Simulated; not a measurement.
# HfTe2W2: what a guessed cell relaxes into, part 2 of 2

Where does this trial cell of HfTe2W2 go when cell and atoms are let free?

DFT PBE, scalar-relativistic, plane waves, PAW.

## (4) Final relaxation

The end of the coarse run is made exact in the group found at a tolerance of 0.06 Å and reduced to its primitive cell.

Contents of input.yaml:

```yaml
crystal:
  lattice:
    - [5.0730864083, 0.0, 0.0]
    - [-2.5365432042, 4.3934217052, 0.0]
    - [0.0, 0.0, 7.3080802893]
  atoms:
    - { symbol: Hf, position: [0.0, 0.0, 0.5] }
    - { symbol: Te, position: [0.3333333333, 0.6666666667, 0.0] }
    - { symbol: Te, position: [0.6666666667, 0.3333333333, 0.0] }
    - { symbol: W, position: [0.0, 0.0, 0.161833595] }
    - { symbol: W, position: [0.0, 0.0, 0.838166405] }
basis:
  ecutwfc: 420
kpoints:
  mp_grid: { grid: [12, 12, 6] }
hamiltonian:
  xc: pbe
scf:
  occupations: { method: gaussian, width: 0.1 }
output:
  forces: true
  stress: true
  eigenvalues: true
relax:
  adjacent_minimum: "off"
  f_tol: 0.01
  max_steps: 80
  cell: { stress_tol: 0.05 }
```

Launch:

```console
$ dft run input.yaml --threads 1 --pin off --max-ram 2560MiB --backend cpu --events-out ev --progress --plain --runs-dir out
```

The log of the run:

```text
Warning: RAYON_NUM_THREADS=1 ignored (pool sized by the plan → 1); use --threads N
Engine: dft, x86_64-unknown-linux-gnu
Pseudopotentials: kind: paw
Pseudopotential: Hf, paw, valence charge 26, recommended cutoff 420 eV (normal), Hf.paw
Pseudopotential: Te, paw, valence charge 16, recommended cutoff 420 eV (normal), Te.paw
Pseudopotential: W, paw, valence charge 14, recommended cutoff 420 eV (normal), W.paw
Functional definition: PBE
  parameter kappa = 0.804
  parameter beta = 0.06672455060314922
  exchange = pbe_x(kappa = kappa, mu = beta*pi^2/3)
  correlation = pbe_c(beta = beta)
Crystal: 5 atoms, lattice volume = 162.884 Å³
Basis set: ecut = 420 eV, 3187 PW (Γ), exchange–correlation on 72×72×100 points (8 copies of the dense FFT grid, shifted against one another)
Bands: 52, of which v1, the nominal top of the filled ones, is band 43 counted from 1 (42 counted from 0)
Symmetry: 24 space group operations
Space group: P6/mmm (ITA 191), of the structure as read, at distance tolerance 5.5e-5 Å
k-points: 76 of 864
Non-local potential: Hf, projectors of the file, l = 0: 3, l = 1: 2, l = 2: 2, l = 3: 3
Non-local potential: Te, projectors of the file, l = 0: 2, l = 1: 2, l = 2: 2, l = 3: 2
Non-local potential: W, projectors of the file, l = 0: 3, l = 1: 2, l = 2: 2, l = 3: 1
PAW form: soft (Blöchl's): semilocal exchange-correlation on the pseudo side does not see the compensation charge
PAW one-centre angular grid: Hf, 590 points (default); XC on 64 Gauss nodes
PAW one-centre angular grid: Te, 590 points (default); XC on 64 Gauss nodes
PAW one-centre angular grid: W, 590 points (default); XC on 64 Gauss nodes
Initial density: superposition of atomic densities (neutral atoms: chi_scale 0, normalization atom), corrected by the library's trained network
Initial wavefunctions: pseudopotential atomic-orbital guess
Functional: x = pbe(κ = 0.804, μ = 0.2195149727645171), c = pbe(β = 0.06672455060314922)
SCF iter   1: F=—  HF=-50440.428084 eV  |F-HF|=—  |Δ(HF+E_count)|=         —  Δρ=9.74e-3  dr2=5.73e-1  ethr=1.77e-3  ⟨swp⟩=6.5  Hψ=14575  notcnv=0
preconditioner: auto → LDOS  [metal: Δε(μ)=0.004 eV  Ē_g=8.267 eV  σ=0.100 eV  W_gap=0.02  n_scr=34 (ndim 8)  ℏωp=18.9 eV  f_vac=0.167  D(μ)=8.24/eV (n_scr^D=96)  β→1.0]
SCF iter   2: F=—  HF=-50440.381312 eV  |F-HF|=—  |Δ(HF+E_count)|=   4.68e-2  Δρ=3.13e-3  dr2=1.83e-2  ethr=6.66e-4  ⟨swp⟩=2.0  Hψ=5594  notcnv=0  defer=132
SCF iter   3: F=—  HF=-50440.380555 eV  |F-HF|=—  |Δ(HF+E_count)|=   7.57e-4  Δρ=1.91e-3  dr2=1.83e-2  ethr=2.13e-5  ⟨swp⟩=2.4  Hψ=7346  notcnv=0  defer=132
SCF iter   4: F=—  HF=-50440.378099 eV  |F-HF|=—  |Δ(HF+E_count)|=   2.46e-3  Δρ=3.70e-4  dr2=1.77e-4  ethr=2.12e-5  ⟨swp⟩=2.0  Hψ=6497  notcnv=0  defer=132
SCF iter   5: F=—  HF=-50440.378078 eV  |F-HF|=—  |Δ(HF+E_count)|=   2.09e-5  Δρ=1.67e-4  dr2=5.05e-5  ethr=2.06e-7  ⟨swp⟩=2.0  Hψ=6993  notcnv=0  defer=132
SCF iter   6: F=—  HF=-50440.378030 eV  |F-HF|=—  |Δ(HF+E_count)|=   4.85e-5  Δρ=4.61e-5  dr2=2.18e-6  ethr=5.87e-8  ⟨swp⟩=2.0  Hψ=7054  notcnv=0  defer=130
SCF iter   7: F=—  HF=-50440.378031 eV  |F-HF|=—  |Δ(HF+E_count)|=   1.41e-6  Δρ=1.38e-5  dr2=2.52e-7  ethr=2.53e-9  ⟨swp⟩=2.0  Hψ=5214  notcnv=0  defer=130
SCF iter   8: F=-50440.378032 eV  HF=-50440.378032 eV  |F-HF|=1.80e-9  |Δ(HF+E_count)|=   2.31e-7  Δρ=3.19e-6  dr2=3.75e-8  ethr=1.16e-10  ⟨swp⟩=10.7  Hψ=15674  notcnv=0
SCF 1 converged in 8 iterations: F = -50440.378032 eV  dr2 = 3.75e-8
relax step   1: F+E_penalty+E_count = -50440.37803161 eV  Δ(F+E_penalty+E_count) = +0.000e0 eV  max|allowed force component| = 1.464e-1 eV/Å  Δτ_max = 0.0000 Å  P = +0.523 GPa  Ω = 162.884 Å³  (8 SCF iters, dr2 threshold 1.00e-7 eV, accepted)
Crystal: 5 atoms, lattice volume = 165.316 Å³
Basis set: ecut = 420 eV, 3223 PW (Γ), exchange–correlation on 72×72×100 points (8 copies of the dense FFT grid, shifted against one another)
Initial density: handed on by an earlier stage of this run
Initial wavefunctions: those handed on with the density
iter 1 solved again at ethr=7.30e-5 eV; its pass at ethr=3.10e-3 eV (dr2=6.28e-2 eV) is discarded
SCF iter   1: F=—  HF=-50440.388854 eV  |F-HF|=—  |Δ(HF+E_count)|=         —  Δρ=2.61e-3  dr2=6.32e-2  ethr=7.30e-5  ⟨swp⟩=1.0  Hψ=15573  notcnv=0
preconditioner: auto → LDOS  [metal: Δε(μ)=0.005 eV  Ē_g=8.259 eV  σ=0.100 eV  W_gap=0.03  n_scr=34 (ndim 8)  ℏωp=18.7 eV  f_vac=0.172  D(μ)=8.15/eV (n_scr^D=84)  β→1.0]
SCF iter   2: F=—  HF=-50440.381609 eV  |F-HF|=—  |Δ(HF+E_count)|=   7.24e-3  Δρ=1.09e-3  dr2=3.02e-3  ethr=7.30e-5  ⟨swp⟩=2.0  Hψ=4589  notcnv=0
SCF iter   3: F=—  HF=-50440.381431 eV  |F-HF|=—  |Δ(HF+E_count)|=   1.78e-4  Δρ=5.24e-4  dr2=1.39e-3  ethr=3.51e-6  ⟨swp⟩=2.0  Hψ=7034  notcnv=0
SCF iter   4: F=—  HF=-50440.381248 eV  |F-HF|=—  |Δ(HF+E_count)|=   1.83e-4  Δρ=1.57e-4  dr2=1.36e-4  ethr=1.62e-6  ⟨swp⟩=2.0  Hψ=4714  notcnv=0
SCF iter   5: F=—  HF=-50440.381206 eV  |F-HF|=—  |Δ(HF+E_count)|=   4.16e-5  Δρ=4.33e-5  dr2=3.77e-6  ethr=1.59e-7  ⟨swp⟩=2.0  Hψ=5464  notcnv=0
SCF iter   6: F=—  HF=-50440.381204 eV  |F-HF|=—  |Δ(HF+E_count)|=   2.25e-6  Δρ=1.82e-5  dr2=1.25e-6  ethr=5.81e-10  ⟨swp⟩=7.3  Hψ=18429  notcnv=0
SCF iter   7: F=-50440.381204 eV  HF=-50440.381204 eV  |F-HF|=9.06e-8  |Δ(HF+E_count)|=   2.72e-8  Δρ=6.26e-6  dr2=2.20e-7  ethr=5.81e-10  ⟨swp⟩=5.9  Hψ=14515  notcnv=0
SCF 2 converged in 7 iterations: F = -50440.381204 eV  dr2 = 2.20e-7
relax step   2: F+E_penalty+E_count = -50440.38120382 eV  Δ(F+E_penalty+E_count) = -3.172e-3 eV  max|allowed force component| = 6.185e-2 eV/Å  Δτ_max = 0.0076 Å  P = -0.273 GPa  Ω = 165.316 Å³  energy of the carried Pulay correction = -4.666e-4 eV  (7 SCF iters, dr2 threshold 5.00e-7 eV, accepted)
Crystal: 5 atoms, lattice volume = 164.590 Å³
iter 1 solved again at ethr=3.26e-6 eV; its pass at ethr=3.10e-3 eV (dr2=2.81e-3 eV) is discarded
SCF iter   1: F=—  HF=-50440.382395 eV  |F-HF|=—  |Δ(HF+E_count)|=         —  Δρ=5.25e-4  dr2=2.76e-3  ethr=3.26e-6  ⟨swp⟩=2.4  Hψ=16127  notcnv=0
preconditioner: auto → LDOS  [metal: Δε(μ)=0.003 eV  Ē_g=8.294 eV  σ=0.100 eV  W_gap=0.02  n_scr=34 (ndim 8)  ℏωp=18.8 eV  f_vac=0.170  D(μ)=8.04/eV (n_scr^D=72)  β→1.0]
SCF iter   2: F=—  HF=-50440.382027 eV  |F-HF|=—  |Δ(HF+E_count)|=   3.67e-4  Δρ=2.22e-4  dr2=1.36e-4  ethr=3.21e-6  ⟨swp⟩=2.0  Hψ=4718  notcnv=0
SCF iter   3: F=—  HF=-50440.381991 eV  |F-HF|=—  |Δ(HF+E_count)|=   3.59e-5  Δρ=9.82e-5  dr2=4.67e-5  ethr=1.58e-7  ⟨swp⟩=2.0  Hψ=7029  notcnv=0
SCF iter   4: F=—  HF=-50440.381984 eV  |F-HF|=—  |Δ(HF+E_count)|=   6.98e-6  Δρ=2.39e-5  dr2=2.97e-6  ethr=5.44e-8  ⟨swp⟩=2.0  Hψ=6295  notcnv=0
SCF iter   5: F=-50440.381984 eV  HF=-50440.381984 eV  |F-HF|=1.60e-7  |Δ(HF+E_count)|=   2.56e-7  Δρ=7.94e-6  dr2=1.02e-7  ethr=4.62e-10  ⟨swp⟩=7.0  Hψ=15889  notcnv=0
SCF 3 converged in 5 iterations: F = -50440.381984 eV  dr2 = 1.02e-7
relax step   3: F+E_penalty+E_count = -50440.38198406 eV  Δ(F+E_penalty+E_count) = -7.802e-4 eV  max|allowed force component| = 1.651e-2 eV/Å  Δτ_max = 0.0009 Å  P = +0.009 GPa  Ω = 164.590 Å³  energy of the carried Pulay correction = -3.281e-4 eV  (5 SCF iters, dr2 threshold 3.97e-7 eV, accepted)
Crystal: 5 atoms, lattice volume = 164.583 Å³
iter 1 solved again at ethr=2.13e-8 eV; its pass at ethr=3.10e-3 eV (dr2=1.84e-5 eV) is discarded
SCF iter   1: F=—  HF=-50440.382021 eV  |F-HF|=—  |Δ(HF+E_count)|=         —  Δρ=5.96e-5  dr2=1.86e-5  ethr=2.13e-8  ⟨swp⟩=2.0  Hψ=14198  notcnv=0
preconditioner: auto → LDOS  [metal: Δε(μ)=0.002 eV  Ē_g=8.292 eV  σ=0.100 eV  W_gap=0.01  n_scr=34 (ndim 8)  ℏωp=18.8 eV  f_vac=0.170  D(μ)=8.04/eV (n_scr^D=72)  β→1.0]
SCF iter   2: F=—  HF=-50440.381996 eV  |F-HF|=—  |Δ(HF+E_count)|=   2.48e-5  Δρ=2.26e-5  dr2=8.03e-7  ethr=2.13e-8  ⟨swp⟩=2.0  Hψ=4628  notcnv=0
SCF iter   3: F=—  HF=-50440.381995 eV  |F-HF|=—  |Δ(HF+E_count)|=   1.25e-6  Δρ=1.20e-5  dr2=1.96e-7  ethr=9.34e-10  ⟨swp⟩=2.0  Hψ=7123  notcnv=0
SCF iter   4: F=—  HF=-50440.381995 eV  |F-HF|=—  |Δ(HF+E_count)|=   2.37e-7  Δρ=4.13e-6  dr2=7.94e-8  ethr=2.28e-10  ⟨swp⟩=2.0  Hψ=7044  notcnv=0
SCF iter   5: F=-50440.381995 eV  HF=-50440.381995 eV  |F-HF|=1.11e-9  |Δ(HF+E_count)|=   4.79e-9  Δρ=1.19e-6  dr2=3.87e-9  ethr=1.98e-11  ⟨swp⟩=3.2  Hψ=14374  notcnv=0
SCF 4 converged in 5 iterations: F = -50440.381995 eV  dr2 = 3.87e-9
relax step   4: F+E_penalty+E_count = -50440.38199466 eV  Δ(F+E_penalty+E_count) = -1.060e-5 eV  max|allowed force component| = 1.916e-3 eV/Å  Δτ_max = 0.0004 Å  P = -0.001 GPa  Ω = 164.583 Å³  energy of the carried Pulay correction = -3.266e-4 eV  (5 SCF iters, dr2 threshold 1.70e-8 eV, accepted)
Initial wavefunctions: pseudopotential atomic-orbital guess (no wavefunctions were taken with the density)
iter 1 solved again at ethr=5.97e-7 eV; its pass at ethr=3.10e-3 eV (dr2=5.13e-4 eV) is discarded
SCF iter   1: F=—  HF=-50440.382025 eV  |F-HF|=—  |Δ(HF+E_count)|=         —  Δρ=8.11e-5  dr2=3.24e-7  ethr=5.97e-7  ⟨swp⟩=3.3  Hψ=24205  notcnv=0
eigensolver tolerance schedule: the retry pair's looser diagonalisation over-reported the residual by 1583.64 of it (diagonalisation noise at 0.44 of the residual, at the tolerance the schedule requests for it); recorded, not acted on — ethr = c·dr2/N_el stays at c = 1.0e-1
preconditioner: auto → LDOS  [metal: Δε(μ)=0.003 eV  Ē_g=8.287 eV  σ=0.100 eV  W_gap=0.02  n_scr=34 (ndim 8)  ℏωp=18.8 eV  f_vac=0.170  D(μ)=8.04/eV (n_scr^D=72)  β→1.0]
SCF iter   2: F=—  HF=-50440.382320 eV  |F-HF|=—  |Δ(HF+E_count)|=   2.95e-4  Δρ=7.40e-6  dr2=2.06e-7  ethr=3.77e-10  ⟨swp⟩=3.1  Hψ=8790  notcnv=0
SCF iter   3: F=—  HF=-50440.382318 eV  |F-HF|=—  |Δ(HF+E_count)|=   1.11e-6  Δρ=5.51e-6  dr2=1.29e-8  ethr=2.40e-10  ⟨swp⟩=2.0  Hψ=7053  notcnv=0
SCF iter   4: F=—  HF=-50440.382319 eV  |F-HF|=—  |Δ(HF+E_count)|=   9.58e-7  Δρ=1.28e-6  dr2=1.07e-9  ethr=1.50e-11  ⟨swp⟩=2.0  Hψ=7082  notcnv=0
SCF iter   5: F=—  HF=-50440.382319 eV  |F-HF|=—  |Δ(HF+E_count)|=   6.24e-8  Δρ=3.64e-7  dr2=3.62e-10  ethr=1.25e-12  ⟨swp⟩=2.0  Hψ=6692  notcnv=0
SCF iter   6: F=-50440.382319 eV  HF=-50440.382319 eV  |F-HF|=1.46e-11  |Δ(HF+E_count)|=   2.96e-9  Δρ=6.69e-8  dr2=1.51e-11  ethr=1.00e-12  ⟨swp⟩=5.1  Hψ=16468  notcnv=0
SCF 5 converged in 6 iterations: F = -50440.382319 eV  dr2 = 1.51e-11
relax step   5: F+E_penalty+E_count = -50440.38231942 eV  Δ(F+E_penalty+E_count) = -3.248e-4 eV  max|allowed force component| = 1.966e-3 eV/Å  Δτ_max = 0.0000 Å  P = -0.001 GPa  Ω = 164.583 Å³  stress off target by 3.92e-3 GPa  SCF on the basis re-selected at this cell (its energy is not comparable with the rows above)  (6 SCF iters)
basis re-selected at this cell: Δ(F+E_penalty+E_count) = -3.248e-4 eV, ΔP = -0.000 GPa vs the last step (what re-selecting the basis moved, of the pressure what is left beyond the Pulay correction that the steps carried, after the strain that the cell walked since its last selection, with what the two solves' SCF thresholds leave and, on support functions, any second-order correction that the steps lacked; it is no measure of the basis error at this ecutwfc). This SCF's stress stands 3.92e-3 GPa from its target on what of the cell is left free (relax.cell.stress_tol is 5.00e-2 GPa) and its largest allowed force component is 1.97e-3 eV/Å (relax.f_tol is 1.00e-2 eV/Å): within both
SCF converged after 6 iterations
Free energy (F): -50440.382319 eV
Harris-Foulkes:  -50440.382319 eV  (|F-HF|=1.46e-11)
Internal energy: -50440.342110 eV  (E = F + TS)
E sigma→0 (E₀):  -50440.362215 eV
Entropy (-TS):   -0.040210 eV (-8.042 meV/atom)
Fermi energy:    10.039808 eV
--- Per-component energies (eV) ---
  E_band       = -1254.376645
  E_kinetic    = 1683.611620
  E_local      = -13506.605483  (includes V_loc(G=0)·N_el)
  E_nonlocal   = -1855.410652
  E_hartree    = 6479.098208
  E_xc         = -1075.817931
  E_vxc        = -943.103048  (∫ρ·V_xc dr)
  E_paw        = -33379.688520  (= ΣΔE_a)
  E_vpaw       = 408.934876  (= ΣTr[D̂ρ^β])
  E_aug_tail   = -0.000529  (compensation charges beyond the density's cutoff)
  E_ewald      = -8785.528823
  E_smearing   = -0.040210  (= −TS)
  E_closure    = 0.000000  (closes the sum)
  Σ components = -50440.382319   (vs F -50440.382319, Δ=0.00e0)
--- Forces (eV/Å), atoms counted from 1 ---
  atom   1  Hf     0.00000000     0.00000000     0.00000000
  atom   2  Te     0.00000000    -0.00000000     0.00000000
  atom   3  Te    -0.00000000     0.00000000    -0.00000000
  atom   4  W     -0.00000000     0.00000000     0.00196596
  atom   5  W      0.00000000    -0.00000000    -0.00196596
  max |Σ_I F_I| component: 4.63e-18 eV/Å
--- Stress (GPa, compression-positive) ---
       -0.003212      -0.000000      -0.000000
       -0.000000      -0.003212       0.000000
       -0.000000       0.000000       0.003918
  P = ⅓ Tr σ = -0.0008 GPa (-0.008 kbar)
--- Band table (eV; the first three rows and the last of 76) ---
  k-point 0: bands = ["-63.9631", "-63.7992", "-52.6658", "-28.9224", "-28.3347", "-28.3347", "-28.1300", "-28.1300", "-27.9225", "-27.9225", "-27.8580", "-27.8580", "-27.8035", "-27.8035", "-27.7963", "-27.7675", "-27.7675", "-27.7340", "-27.5032", "-21.4510", "-21.4510", "-21.0077", "-4.1094", "-2.7895", "-2.7889", "-2.6141", "-2.6141", "-2.5605", "-2.5605", "-2.5538", "0.6309", "4.1022", "4.1022", "4.7212", "5.4570", "6.1837", "6.1837", "7.9084", "9.1277", "9.1277", "9.6023", "9.7172", "9.7172", "10.2490", "10.2490", "10.7182", "10.7182", "11.0231", "11.9457", "11.9457", "12.3422", "12.9219"]
  k-point 1: bands = ["-63.9630", "-63.7993", "-52.6658", "-28.9384", "-28.3345", "-28.3345", "-28.1302", "-28.1302", "-27.9225", "-27.9225", "-27.8580", "-27.8580", "-27.8035", "-27.8035", "-27.7963", "-27.7675", "-27.7675", "-27.7340", "-27.4794", "-21.4509", "-21.4509", "-21.0198", "-4.1081", "-2.7895", "-2.7889", "-2.6141", "-2.6141", "-2.5603", "-2.5603", "-2.5553", "0.6310", "4.1036", "4.1036", "4.6433", "5.7568", "6.1491", "6.1491", "8.0652", "9.1158", "9.1158", "9.5965", "9.6353", "9.6353", "10.4328", "10.4328", "10.6977", "10.8609", "10.8609", "11.4806", "11.8992", "11.8992", "12.8767"]
  k-point 2: bands = ["-63.9629", "-63.7994", "-52.6658", "-28.9691", "-28.3340", "-28.3340", "-28.1307", "-28.1307", "-27.9225", "-27.9225", "-27.8580", "-27.8580", "-27.8035", "-27.8035", "-27.7964", "-27.7675", "-27.7675", "-27.7340", "-27.4331", "-21.4508", "-21.4508", "-21.0441", "-4.1056", "-2.7895", "-2.7889", "-2.6141", "-2.6141", "-2.5600", "-2.5600", "-2.5581", "0.6312", "4.1063", "4.1063", "4.5358", "6.0833", "6.0833", "6.5301", "8.3401", "9.0990", "9.0990", "9.5071", "9.5071", "9.5851", "9.7585", "10.4552", "10.8526", "10.8526", "11.1546", "11.1546", "11.7625", "11.7625", "12.8540"]
  k-point 75: bands = ["-63.9628", "-63.7995", "-52.6658", "-28.9840", "-28.3261", "-28.3261", "-28.1302", "-28.1302", "-27.9543", "-27.9035", "-27.9035", "-27.8360", "-27.8072", "-27.7836", "-27.7836", "-27.7707", "-27.7554", "-27.7554", "-27.4098", "-21.4519", "-21.4519", "-21.0561", "-2.7894", "-2.7891", "-2.6142", "-2.6142", "-2.5600", "-2.5600", "-2.5596", "-2.4010", "-2.4010", "2.6221", "6.2924", "6.2924", "6.6761", "6.6761", "7.6201", "7.6833", "8.0324", "8.0324", "9.3209", "10.4295", "10.4295", "10.5413", "10.5413", "10.6766", "10.7027", "10.7027", "11.5188", "11.9053", "11.9053", "12.5900"]
--- Relaxed structure (4 steps of the walk, 4 accepted, 1 SCFs on fresh bases) ---
  F+E_penalty+E_count = -50440.38231942 eV   max|allowed force component| = 1.966e-3 eV/Å   (the final SCF, on the basis selected at the relaxed cell)
  cell:  # Å, volume = 164.5825 Å³
    - [5.08743718522508, 2.8949237522049886e-11, 4.03757094899004e-30]
    - [-2.5437185926376102, 4.405849842548044, 6.149283630933373e-19]
    - [-4.005424643130956e-33, 1.0228806045090645e-18, 7.34268688495377]
  atoms:
    - { symbol: Hf, position: [1.504632769052528e-33, 0.0, 0.5] }
    - { symbol: Te, position: [0.33333333333333326, 0.6666666666666667, 2.967132624618038e-21] }
    - { symbol: Te, position: [0.6666666666666666, 0.3333333333333333, 2.967132624618038e-21] }
    - { symbol: W, position: [-1.701894984648621e-20, -3.403789969263583e-20, 0.16072772683530306] }
    - { symbol: W, position: [1.7018949846485137e-20, 3.4037899692635884e-20, 0.839272273164697] }
```

Wall time 2.7 min (1 thread of Intel Xeon Platinum 8259CL at 2.50GHz (Skylake/Cascade Lake), shared host); peak memory 0.82 GiB.

Relaxation path:

| step | energy from step 1 (eV/cell) | largest force component (eV/Å) | pressure (GPa) | volume (Å³) |
| --- | --- | --- | --- | --- |
| 1 | 0.0000 | 0.1464 | 0.52 | 162.88 |
| 2 | -0.0032 | 0.0619 | -0.27 | 165.32 |
| 3 | -0.0040 | 0.0165 | 0.01 | 164.59 |
| 4 | -0.0040 | 0.0019 | 0.00 | 164.58 |
| 5 | -0.0043 | 0.0020 | 0.00 | 164.58 |

Step 1 is the start. Step 5 repeats the geometry before it on a plane-wave basis chosen anew for that cell, so its energy need not be comparable with the rows above.

|  | before | after | change |
| --- | --- | --- | --- |
| a (Å) | 5.073 | 5.087 | +0.3 % |
| b (Å) | 5.073 | 5.087 | +0.3 % |
| c (Å) | 7.308 | 7.343 | +0.5 % |
| volume (Å³/atom) | 32.58 | 32.92 | +1.0 % |
| shortest distance (Å) | 2.365 | 2.360 | -0.2 % |
| space group (0.01 Å) | P6/mmm | P6/mmm | same |

Forces and stress were held to the start's 24 operations: a distortion of lower symmetry was not tested.

## (5) Results

What follows sums up all 2 parts. Changes of volume or cell count from the first structure of part 1.

```
                              quantity                                                                       value
symmetry at the end (tolerance 0.05 Å)                                                space group P6/mmm (No. 191)
                     conventional cell  a = 5.087 Å, b = 5.087 Å, c = 7.343 Å, α = 90.00°, β = 90.00°, γ = 120.00°
                                volume                                                               32.92 Å³/atom
              energy over the elements                                                               +2.11 eV/atom
                       gap on the mesh                                                                none (metal)
```

What this shows: The space group P6/mmm (No. 191) is kept, and the volume per atom grows by 29.2 % from the first guess. The formation energy is positive, so the separate elements lie lower. No finished test with a distortion of lower symmetry is shown, so the end may be a saddle point. Spin-orbit coupling is left out for Hf, Te, W.
